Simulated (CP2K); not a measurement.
**InNH3SCl (SMILES [NH2][In]([SH])[Cl]): PM6**

Aim: the energy difference between two shapes of InNH3SCl at PM6, from 2 runs. 

Program for the calculation: CP2K 2026.2.

2 further runs of the same task are left out: 2 set aside as unsound or not needed.

### 1 The system as given

InNH3SCl has 7 atoms, charge 0, and is taken as a singlet. As SMILES, `[NH2][In]([SH])[Cl]`. The shape comes from GFN2-xTB, which is rough for such elements, and wasn't checked as a minimum. This is one conformer, not always the lowest.

Bond lengths: N1–In2 2.059 Å, In2–S3 2.417 Å, In2–Cl4 2.304 Å, N1–H5 1.017 Å, N1–H6 1.017 Å, S3–H7 1.328 Å. Angles: N1–In2–S3 124.6°, N1–In2–Cl4 119.1°, S3–In2–Cl4 115.7°, In2–N1–H5 111.8°, In2–N1–H6 111.1°, In2–S3–H7 90.5°, H5–N1–H6 107.4°.

### 2 Energy and forces at PM6

qs.inp reads:

```
&FORCE_EVAL
 METHOD QS
 &DFT
  &QS
   METHOD PM6
   EPS_DEFAULT 1.0E-10
   &SE
    &COULOMB
     CUTOFF [angstrom] 50
     RC_RANGE [angstrom] 0
    &END
    &EXCHANGE
     CUTOFF [angstrom] 50
     RC_RANGE [angstrom] 0
    &END
   &END
  &END
  ! cluster boundary conditions
  &POISSON
   PERIODIC NONE
   POISSON_SOLVER ANALYTIC
  &END
  &SCF
   SCF_GUESS ATOMIC
   EPS_SCF 1.0E-07
   MAX_SCF 80
   ADDED_MOS 2
   &DIAGONALIZATION
    ALGORITHM STANDARD
   &END
   &MIXING
    METHOD DIRECT_P_MIXING
    ALPHA 0.4
   &END
  &END
  ! extra output
  &PRINT
   &MOMENTS
    PERIODIC F
    REFERENCE COM
    MAX_MOMENT 1
   &END
   &MO ON
    ENERGIES T
    OCCUPATION_NUMBERS T
    NDIGITS 6
    &EACH
     QS_SCF 0
    &END
    ADD_LAST NUMERIC
   &END
   &HIRSHFELD OFF
   &END
  &END
 &END
 ! atoms, cell and kinds
 &SUBSYS
  &CELL
   ABC 19.9 20 18.7
   PERIODIC NONE
  &END
  &COORD
   N      8.966145    11.532600     9.346240
   In     9.874355     9.686390     9.428110
   S     11.870165     9.194330    10.699040
   Cl     9.165335     8.022960     8.000960
   H      9.026405    12.022960    10.234780
   H      7.980265    11.446330     9.112820
   H     11.919735     7.977040    10.171120
  &END
 &END
 &PRINT
  &FORCES ON
  &END
 &END
&END

&GLOBAL
 PROJECT_NAME qs
 RUN_TYPE ENERGY_FORCE
 PRINT_LEVEL MEDIUM
&END
```

On the command line:

```bash
$ OMP_NUM_THREADS=1 cp2k.psmp -i qs.inp -o qs.out
```

Output:

```text
CP2K| version string:                                       CP2K version 2026.2
[...]
 GLOBAL| Method name                                                        CP2K
[...]
 GLOBAL| Run type                                                   ENERGY_FORCE
[...]
                             - Atoms:                                          7
[...]
                             - Spherical basis functions:                     29
[...]
 Number of electrons:                                                         24
[...]
     1 P_Mix/Diag. 0.40E+00    0.0     0.86190410       -21.9259144958 -2.19E+01
[...]
    42 DIIS/Diag.  0.91E-07    0.0     0.00000010       -25.9089098833 -1.07E-14
  *** SCF run converged in    42 steps ***
  Core-core repulsion energy [eV]:                           1018.23888366299400
  Core Hamiltonian energy [eV]:                             -1115.57677099360376
  Two-electron integral energy [eV]:                        -1215.35880961710654
  Electronic energy [eV]:                                   -1723.25617580215726
  Total energy [eV]:                                         -705.01729213916326
  Atomic reference energy [eV]:                               704.28100095330581
  Heat of formation [kcal/mol]:                               -16.97927945493593
[...]
 SE_DIPOLE| Moment [Debye]          1.38520048      -0.52021859      -1.88886232
 SE_DIPOLE| Derivative [a.u.]       0.00000000       0.00000000       0.00000000
 ENERGY| Total FORCE_EVAL ( QS ) energy [hartree]            -25.908909883291273
 FORCES| Atomic forces [hartree/bohr]
 FORCES|   Atom     x               y               z               |f|
 FORCES|      1 -1.97899569E-02  2.31629435E-02  5.81067617E-03   3.10149690E-02
 FORCES|      2  1.59574672E-02 -5.94907668E-03  8.26492940E-03   1.89299057E-02
 FORCES|      3 -5.59536046E-04  9.90081702E-03  5.37245013E-03   1.12784076E-02
 FORCES|      4 -6.68128738E-03 -1.31766681E-02 -1.08189007E-02   1.83115482E-02
 FORCES|      5  1.17972071E-03 -1.87721247E-03 -5.23243702E-03   5.68278671E-03
 FORCES|      6  5.28987136E-03  1.50755885E-03 -6.45653359E-04   5.53826155E-03
 FORCES|      7  4.60372102E-03 -1.35683621E-02 -2.75106458E-03   1.45898270E-02
 FORCES| Sum     7.63278329E-17 -2.01227923E-16 -6.24500451E-17
 FORCES| Total atomic force                                       2.24095121E-16
[...]
```

It took 0.26 s on 1 thread of Arm Neoverse V2, shared host.

### 3 The distorted shape

mol.inp reads:

```
&FORCE_EVAL
   METHOD Quickstep
   &DFT
      CHARGE 0
      MULTIPLICITY 1
      &QS
         METHOD PM6
         EPS_DEFAULT 1.0E-10
         &SE
            &COULOMB
               CUTOFF [angstrom] 50
               RC_RANGE [angstrom] 0
            &END
            &EXCHANGE
               CUTOFF [angstrom] 50
               RC_RANGE [angstrom] 0
            &END
         &END
      &END
      &POISSON
         PERIODIC NONE
         POISSON_SOLVER ANALYTIC
      &END
      &SCF
         SCF_GUESS ATOMIC
         EPS_SCF 1.0E-07
         MAX_SCF 80
         ADDED_MOS 2
         &DIAGONALIZATION
            ALGORITHM STANDARD
         &END
         &MIXING
            METHOD DIRECT_P_MIXING
            ALPHA 0.4
         &END
      &END
      &PRINT
         &MOMENTS
            PERIODIC F
            REFERENCE COM
            MAX_MOMENT 1
         &END
         &MO ON
            ENERGIES T
            OCCUPATION_NUMBERS T
            NDIGITS 6
            &EACH
               QS_SCF 0
            &END
            ADD_LAST NUMERIC
         &END
         &HIRSHFELD OFF
         &END
      &END
   &END
   &SUBSYS
      &CELL
         ABC [angstrom] 19.8 20.1 18.8
         PERIODIC NONE
      &END
      &COORD
         N      8.949554    11.746594     9.423472
         In     9.846793     9.907297     9.462558
         S     11.813106     9.265158    10.786692
         Cl     9.294938     8.290000     8.013308
         H      8.887050    12.087476    10.394502
         H      7.986894    11.624181     9.235956
         H     11.787208     8.012525    10.166032
      &END
   &END
   &PRINT
      &FORCES ON
      &END
   &END
&END

&GLOBAL
   PROJECT mol
   RUN_TYPE ENERGY_FORCE
   PRINT_LEVEL MEDIUM
&END
```

On the command line:

```bash
$ OMP_NUM_THREADS=1 cp2k.psmp mol.inp > mol.out
```

Output:

```text
CP2K| version string:                                       CP2K version 2026.2
[...]
 GLOBAL| Method name                                                        CP2K
[...]
 GLOBAL| Run type                                                   ENERGY_FORCE
[...]
                             - Atoms:                                          7
[...]
                             - Spherical basis functions:                     29
[...]
 Number of electrons:                                                         24
[...]
     1 P_Mix/Diag. 0.40E+00    0.0     0.86123531       -21.9233109056 -2.19E+01
[...]
    27 DIIS/Diag.  0.17E-06    0.0     0.00000007       -25.8993236288 -7.46E-14
  *** SCF run converged in    27 steps ***
  Core-core repulsion energy [eV]:                           1024.46618709937275
  Core Hamiltonian energy [eV]:                             -1113.83547796197831
  Two-electron integral energy [eV]:                        -1230.77429205109206
  Electronic energy [eV]:                                   -1729.22262398752446
  Total energy [eV]:                                         -704.75643688815171
  Atomic reference energy [eV]:                               704.28100095330581
  Heat of formation [kcal/mol]:                               -10.96381398517902
[...]
 SE_DIPOLE| Moment [Debye]          1.94373229      -0.12627213      -1.59129120
 SE_DIPOLE| Derivative [a.u.]       0.00000000       0.00000000       0.00000000
 ENERGY| Total FORCE_EVAL ( QS ) energy [hartree]            -25.899323628788874
 FORCES| Atomic forces [hartree/bohr]
 FORCES|   Atom     x               y               z               |f|
 FORCES|      1 -1.97765882E-02  3.17522259E-02  2.51776654E-02   4.50913753E-02
 FORCES|      2  4.29802702E-02 -2.99755861E-03  3.22384958E-02   5.38108687E-02
 FORCES|      3 -1.09041316E-02 -1.62025536E-02 -1.51013186E-02   2.46874999E-02
 FORCES|      4 -1.40496993E-02 -3.39538702E-02 -3.10456434E-02   4.81050031E-02
 FORCES|      5  1.14317553E-02  4.42606665E-03 -6.56891305E-03   1.39077573E-02
 FORCES|      6 -1.38279173E-02  1.06705007E-04 -1.61480509E-02   2.12598737E-02
 FORCES|      7  4.14631089E-03  1.68689849E-02  1.14477648E-02   2.08039867E-02
 FORCES| Sum     5.89805982E-16  4.57966998E-16 -3.88578059E-16
 FORCES| Total atomic force                                       8.41782499E-16
[...]
```

Run time: 0.24 s. Hardware: 1 thread of Arm Neoverse V2, shared host.

### 4 Results

Level: PM6.

```
                                                  quantity           value
                                 first shape: total energy    -25.90891 Eh
                                first shape: dipole moment          2.40 D
                                  first shape: HOMO energy        -9.81 eV
                                  first shape: LUMO energy        -1.48 eV
                                first shape: HOMO–LUMO gap         8.34 eV
    first shape: heat of formation at this unrelaxed shape  -17.0 kcal/mol
                     first shape: largest force on an atom      1.595 eV/Å
                             distorted shape: total energy    -25.89932 Eh
                            distorted shape: dipole moment          2.52 D
                              distorted shape: HOMO energy        -9.73 eV
                              distorted shape: LUMO energy        -1.42 eV
                            distorted shape: HOMO–LUMO gap         8.31 eV
distorted shape: heat of formation at this unrelaxed shape  -11.0 kcal/mol
                 distorted shape: largest force on an atom      2.767 eV/Å
                    energy change with the atoms displaced        0.261 eV
```

With the atoms displaced the energy rises by 0.26 eV (6.0 kcal/mol). The first shape isn't relaxed at this level, so the change isn't measured from a minimum. The largest force (first shape) is 1.59 eV/Å: the shape isn't a stationary point for this species at this level.
